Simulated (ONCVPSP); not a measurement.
# An ONCV potential for P, from input to tests

Task: generate the file, and judge it by its errors in other configurations, its logarithmic derivatives, its ghosts and its cutoff.

The numbers are computed with ONCVPSP 4.0.1.1 (patched build) (PBE, scalar-relativistic, spin-unpolarised reference atom).

## (1) Settings

The settings as typed:

```json
{"element": "phosphorus (P, Z = 15)", "type": "optimised norm-conserving Vanderbilt (ONCV)", "frozen core": "[Ne]", "valence charge": "5", "reference configuration": "3s2 3p3", "partial waves": "3s: rc 1.50 bohr, ncon 4, nbas 8, qcut 5.6 1/bohr, 1 projector; 3p: rc 1.85 bohr, ncon 3, nbas 6, qcut 4.6 1/bohr, 3 projectors, debl 2.5 Ha; d scattering state at 0.32 Ha: rc 1.95 bohr, ncon 3, nbas 6, qcut 5.5 1/bohr, 1 projector", "local potential": "polynomial inside 0.88 bohr (lpopt 5, dvloc0 -1 Ha)", "core correction": "not asked for"}
```

An earlier all-electron run gives the scale for the radii.

All-electron outer shells of the reference configuration (PBE, scalar-relativistic, ld1.x):

```
shell  level (eV)  outermost node (bohr)  outermost maximum (bohr)
   2s     -173.99                   0.14                      0.42
   2p     -124.49                      –                      0.36
   3s      -13.97                   0.65                      1.58
   3p       -5.51                   0.64                      1.83
```

## (2) Generating the potential

File P.dat:

```
# ATOM AND REFERENCE CONFIGURATION
# atsym  z   nc   nv     iexc    psfile
  P 15.00    3    2        4      upf
#
#   n    l    f
    1    0    2.00
    2    0    2.00
    2    1    6.00
    3    0    2.00
    3    1    3.00
#
# PSEUDOPOTENTIAL AND OPTIMIZATION
# lmax
    2
#
#   l,   rc,      ep,       ncon, nbas, qcut
    0    1.50    0.00    4    8    5.60
    1    1.85    0.00    3    6    4.60
    2    1.95    0.32    3    6    5.50
#
# LOCAL POTENTIAL
# lloc, lpopt,  rc(5),   dvloc0
    4    5    0.88   -1.00
#
# VANDERBILT-KLEINMAN-BYLANDER PROJECTORs
# l, nproj, debl
    0    1    2.30
    1    3    2.50
    2    1    3.60
#
# MODEL CORE CHARGE
# icmod, fcfact, rcfact
    0    0.00    0.00
#
# LOG DERIVATIVE ANALYSIS
# epsh1, epsh2, depsh
   -2.00    5.00    0.02
#
# OUTPUT GRID
# rlmax, drl
    6.00    0.01
#
# TEST CONFIGURATIONS
# ncnf
    4
# nvcnf
#   n    l    f
    2
    3    0    2.00
    3    1    2.00
#
    2
    3    0    2.00
    3    1    1.00
#
    2
    3    0    2.00
    3    1    0.00
#
    2
    3    0    2.00
    3    1    2.50
#
```

The run is started by

```console
oncvpsp.x < P.dat > P.out
```

The output, P.out (without the consistency checks and plot data):

```text
ONCVPSP  (Optimized Norm-Conservinng Vanderbilt PSeudopotential)
scalar-relativistic version 4.0.1.1, modified

#   n    l    f        energy (Ha)
    1    0    2.00    -7.6591891E+01
    2    0    2.00    -6.3940627E+00
    2    1    6.00    -4.5750485E+00
    3    0    2.00    -5.1336413E-01
    3    1    3.00    -2.0237180E-01

Reference configufation results
  iterations    26
  all-electron total energy (Ha)   -3.41902143D+02

Begin loop to  construct optimized pseudo wave functions
and semi-local pseudopoentials for all angular momenta

Calculating optimized projector #   1

 for l=   0

    Fraction of norm inside rc  0.322490
    Optimizing pswf for qcut=   5.61 a_B^-1,  ecut=  15.74 Ha
    Residual kinetic energy error=  1.18D-05 Ha

    Energy error per electron        Cutoff
         Ha          eV             Ha
         0.01000     0.27211        7.56
         0.00100     0.02721       10.89
         0.00010     0.00272       13.50
         0.00001     0.00027       16.90

   Wellstate for l =  1  n =  5
     eigenvalue =   2.2976
     asymptotic potential =   2.7976
     half-point radius =  3.7181

   Wellstate for l =  1  n =  6
     eigenvalue =   4.7976
     asymptotic potential =   5.2976
     half-point radius =  3.4527

Calculating optimized projector #   1

 for l=   1

    Fraction of norm inside rc  0.351202
    Optimizing pswf for qcut=   4.60 a_B^-1,  ecut=  10.56 Ha
    Residual kinetic energy error=  3.57D-05 Ha

    Energy error per electron        Cutoff
         Ha          eV             Ha
         0.01000     0.27211        2.97
         0.00100     0.02721        4.30
         0.00010     0.00272        8.33
         0.00001     0.00027       26.10

Calculating optimized projector #   2

 for l=   1

    Fraction of norm inside rc  0.126430
    Optimizing pswf for qcut=   4.60 a_B^-1,  ecut=  10.56 Ha
    Residual kinetic energy error=  2.33D-04 Ha

    Energy error per electron        Cutoff
         Ha          eV             Ha
         0.01000     0.27211        5.21
         0.00100     0.02721        8.00
         0.00010     0.00272       12.78
         0.00001     0.00027       36.79

Calculating optimized projector #   3

 for l=   1

    Fraction of norm inside rc  0.127420
    Optimizing pswf for qcut=   4.60 a_B^-1,  ecut=  10.56 Ha
    Residual kinetic energy error=  7.05D-03 Ha

    Energy error per electron        Cutoff
         Ha          eV             Ha
         0.01000     0.27211        9.34
         0.00100     0.02721       13.65
         0.00010     0.00272       36.55
         0.00001     0.00027       65.70

   Wellstate for l =  2  n =  3
     eigenvalue =   0.3200
     asymptotic potential =   0.8200
     half-point radius =  3.6220

Calculating optimized projector #   1

 for l=   2

    Fraction of norm inside rc  0.340541
    Optimizing pswf for qcut=   5.50 a_B^-1,  ecut=  15.11 Ha
    Residual kinetic energy error=  9.43D-05 Ha

    Energy error per electron        Cutoff
         Ha          eV             Ha
         0.01000     0.27211        8.57
         0.00100     0.02721       11.99
         0.00010     0.00272       15.03
         0.00001     0.00027       37.17

Construct Vanderbilt / Kleinmman-Bylander projectors

B matrix Hermiticity error, ll=   1
   1   2   -1.0192E-04
   1   3    1.1906E-04
   2   3    1.1261E-04

  Orthonormal projector coefficients  6.9157E+00  1.1958E+00  1.6055E-01

Pseudoatom total energy   -6.401439

Diagnostic tests using Vanderbilt-Kleinman-Bylander pseudopotentials
  1 or more projectors used as specified by nproj input data

   l    rcore       rmatch      e in        delta e   norm test  slope test

   0   1.5082044   1.5539967  -0.5133641  -0.0000031   1.0000007   0.9998607

   1   1.8594715   1.9159291  -0.2023718   0.0000081   1.0000346   1.0004409
   1   1.8594715   1.9159291   2.2976282   0.0000037   1.0001595   1.0001595
   1   1.8594715   1.9159291   4.7976282   0.0002406   1.0002040   1.0002040

   2   1.9506231   2.0098483   0.3200000  -0.0000581   1.0000080   1.0000080

 Testing for bound ghosts
   n   l    E NL Schr. Eq   E Basis Diag.   E Cutoff

       0                       -0.745843     81.94  WARNING - GHOST(-)
   1   0       -0.513367       -0.503841     81.94

   2   1       -0.202364       -0.192996     63.88

 Testing for highly-localized positive-energy ghosts
       l    <radius>/rc     E Basis Diag.   E Cutoff

Test configuration 0

   n   l     f        eae           eps        diff
   1   0  2.0000  -76.59189075
   2   0  2.0000   -6.39406272
   2   1  6.0000   -4.57504848
   3   0  2.0000   -0.51336413   -0.51336721   -3.08D-06
   3   1  3.0000   -0.20237180   -0.20236368    8.11D-06

    Total energies and differences
      AE_ref= -3.41902143D+02  AE_tst= -3.41902143D+02  dif=  0.00D+00
      PS_ref= -6.40143909D+00  PS_tst= -6.40143909D+00  dif=  0.00D+00
      PSP excitation error=  0.00D+00

Test configuration 1

psatom: WARNING lschvkbb convergence error n,l,iter=   1   0  48
ea(ii),et,emin,emax -8.140457E-01 -8.220665E-01 -8.220665E-01 -8.220665E-01
run_config: WARNING for fully non-local PS atom, stg. 1
 WARNING no output for configuration 2

Test configuration 2

psatom: WARNING lschvkbb convergence error n,l,iter=   1   0  25
ea(ii),et,emin,emax -8.013073E-01 -8.167917E-01 -8.167917E-01 -8.167917E-01
run_config: WARNING for fully non-local PS atom, stg. 1
 WARNING no output for configuration 3

Test configuration 3

psatom: WARNING lschvkbb convergence error n,l,iter=   1   0  17
ea(ii),et,emin,emax -7.815433E-01 -8.033869E-01 -8.033869E-01 -8.033869E-01
run_config: WARNING for fully non-local PS atom, stg. 1
 WARNING no output for configuration 4

Test configuration 4

   n   l     f        eae           eps        diff
   1   0  2.0000  -76.77876559
   2   0  2.0000   -6.57800579
   2   1  6.0000   -4.75928111
   3   0  2.0000   -0.67726367   -0.67755723   -2.94D-04
   3   1  2.5000   -0.35518017   -0.35538117   -2.01D-04

    Total energies and differences
      AE_ref= -3.41902143D+02  AE_tst= -3.41763421D+02  dif=  1.39D-01
      PS_ref= -6.40143909D+00  PS_tst= -6.26266656D+00  dif=  1.39D-01
      PSP excitation error= -5.08D-05
```

It took 2.1 s on 1 thread of Neoverse-V2, shared host.

Partial waves on a coarse radial grid (AE all-electron, PS pseudo):

```
r (bohr)    3p AE   3p PS    3s AE   3s PS
   0.098  -0.1273  0.0054   0.1234  0.0101
   0.195  -0.2577  0.0212  -0.1726  0.0253
   0.292  -0.2966  0.0469  -0.3490  0.0501
   0.390  -0.2583  0.0822  -0.3642  0.0880
   0.488  -0.1726  0.1257  -0.2692  0.1401
   0.585  -0.0651  0.1753  -0.1196  0.2051
   0.682   0.0489  0.2297   0.0483  0.2810
   0.780   0.1609  0.2876   0.2135  0.3648
   0.878   0.2641  0.3464   0.3617  0.4511
   0.975   0.3547  0.4038   0.4862  0.5338
   1.072   0.4331  0.4586   0.5872  0.6094
   1.170   0.5001  0.5100   0.6664  0.6748
   1.268   0.5552  0.5561   0.7244  0.7267
   1.365   0.5985  0.5956   0.7629  0.7632
   1.463   0.6318  0.6282   0.7851  0.7851
   1.560   0.6552  0.6527   0.7929  0.7929
   1.658   0.6706  0.6695   0.7893  0.7893
   1.755   0.6785  0.6783   0.7764  0.7764
   1.852   0.6804  0.6804   0.7562  0.7562
   1.950   0.6770  0.6769   0.7302  0.7302
   2.047   0.6693  0.6692   0.7005  0.7005
   2.145   0.6579  0.6579   0.6677  0.6677
   2.242   0.6438  0.6438   0.6335  0.6335
   2.340   0.6273  0.6273   0.5981  0.5981
   2.438   0.6090  0.6090   0.5625  0.5625
   2.535   0.5897  0.5896   0.5275  0.5275
```

## (3) Transferability, from the output's test configurations

3 tests gave no usable energy difference (3s2 3p2; 3s2 3p1; 3s2 3p0).

Excitation and ionisation energies from 3s2 3p3, with the error of the potential.

| valence configuration | charge | ΔE all-electron (eV) | error AE − PS (meV) |
| --- | --- | --- | --- |
| 3s2 3p2.5 | +0.5 | 3.775 | -1.4 |

## (4) Logarithmic derivatives

Taken from the files of the generation run. The phase is arctan(r·R′/R) of the radial function R, unwrapped, with energies in Ha. A pole is an energy at which the radial function vanishes at the test radius. The pseudo phase is shifted by a multiple of π to meet the all-electron one at the reference energy. Levels narrower than the energy grid can be missing from the poles. The last column is the largest difference on the grid between −0.5 and +0.5 Ha.

```tsv
channel	radius (bohr)	reference (Ha)	poles AE	poles PS	window around the reference with phases within 0.05 rad (Ha)	largest difference near zero (rad)
s	1.53	-0.51	2.71	-0.75, 2.83	above -0.7	0.011
p	1.88	-0.20	1.44	1.44	the whole range	0.000
d	1.97	0.32	1.66	1.73, 4.49	below 2.4	0.003
```

Phases (rad) along the scan:

| E (Ha) | s AE | s PS | d AE | d PS |
| --- | --- | --- | --- | --- |
| -1.98 | 0.757 | 3.856 | 1.240 | 1.240 |
| -1.62 | 0.521 | 3.609 | 1.196 | 1.196 |
| -1.26 | 0.160 | 3.243 | 1.132 | 1.133 |
| -0.90 | -0.295 | 2.793 | 1.030 | 1.032 |
| -0.54 | -0.699 | -0.698 | 0.847 | 0.849 |
| -0.18 | -0.974 | -0.968 | 0.450 | 0.453 |
| 0.18 | -1.151 | -1.141 | -0.334 | -0.334 |
| 0.54 | -1.268 | -1.257 | -0.990 | -0.989 |
| 0.90 | -1.352 | -1.340 | -1.293 | -1.289 |
| 1.26 | -1.414 | -1.402 | -1.453 | -1.445 |
| 1.62 | -1.463 | -1.452 | -1.560 | -1.546 |
| 1.98 | -1.504 | -1.493 | -1.652 | -1.627 |
| 2.34 | -1.539 | -1.528 | -1.754 | -1.709 |
| 2.70 | -1.570 | -1.560 | -1.907 | -1.817 |
| 3.06 | -1.599 | -1.589 | -2.242 | -2.028 |
| 3.42 | -1.628 | -1.618 | -3.200 | -2.837 |
| 3.78 | -1.657 | -1.648 | -4.068 | -4.218 |
| 4.14 | -1.687 | -1.679 | -4.358 | -4.564 |
| 4.50 | -1.721 | -1.714 | -4.486 | -4.716 |
| 4.86 | -1.761 | -1.756 | -4.559 | -4.841 |

## (5) Convergence and ghost test

Read off the output, the cutoffs (Ha) at which the residual kinetic energy of the hardest occupied pseudo-wave falls to 1 and 0.1 mHa per electron: 11 Ha and 14 Ha.

The program's own ghost test: GHOST(-) flagged for s at -20.3 eV; no localised positive-energy state flagged.

Cutoff (Ha) at which the first wave of each channel reaches a given error (Ha per electron):

| error | s | p | d |
| --- | --- | --- | --- |
| 1.0e-02 | 7.6 | 3.0 | 8.6 |
| 3.2e-03 | 9.3 | 3.6 | 10.4 |
| 1.0e-03 | 10.9 | 4.3 | 12.0 |
| 3.2e-04 | 12.3 | 5.3 | 13.5 |
| 1.0e-04 | 13.5 | 8.3 | 15.0 |
| 3.2e-05 | 14.7 | 11.2 | 28.4 |
| 1.0e-05 | 16.9 | 26.1 | 37.2 |

## (6) Results

| quantity | value |
| --- | --- |
| cutoffs for 1 and 0.1 mHa per electron, occupied waves | 11 Ha and 14 Ha |
| bound ghosts | s at -20.30 eV |
| GHOST(+) flags | none at low energy |
| largest test error (AE − PS) | -1.4 meV, for 3s2 3p2.5 (3 tests unsolved) |
| largest phase difference near zero energy, channels read | 0.011 rad |

In words: A bound ghost (s) makes it unfit for use: electrons can fall into a state that the atom doesn't have. The worst unpolarised test, 3s2 3p2.5, is off by 1.4 meV on 3.8 eV; by total energies transferability rates as very good where solved. Atomic tests can pass in spite of a ghost, since they solve only for the levels asked. Of the tests 3 gave no usable energy difference, which is a warning in itself. By its cutoff, 11 Ha for the looser tolerance, it is soft on the atom. At the looser tolerance the 3s wave is the slowest; 3p needs 4 Ha. Near zero energy the phases of the channels with partial waves agree within 0.011 rad. The pseudo curves have a pole with no partner nearby in the atom's: s at -0.75 Ha. These are tests on the free atom; a crystal test is still owed.
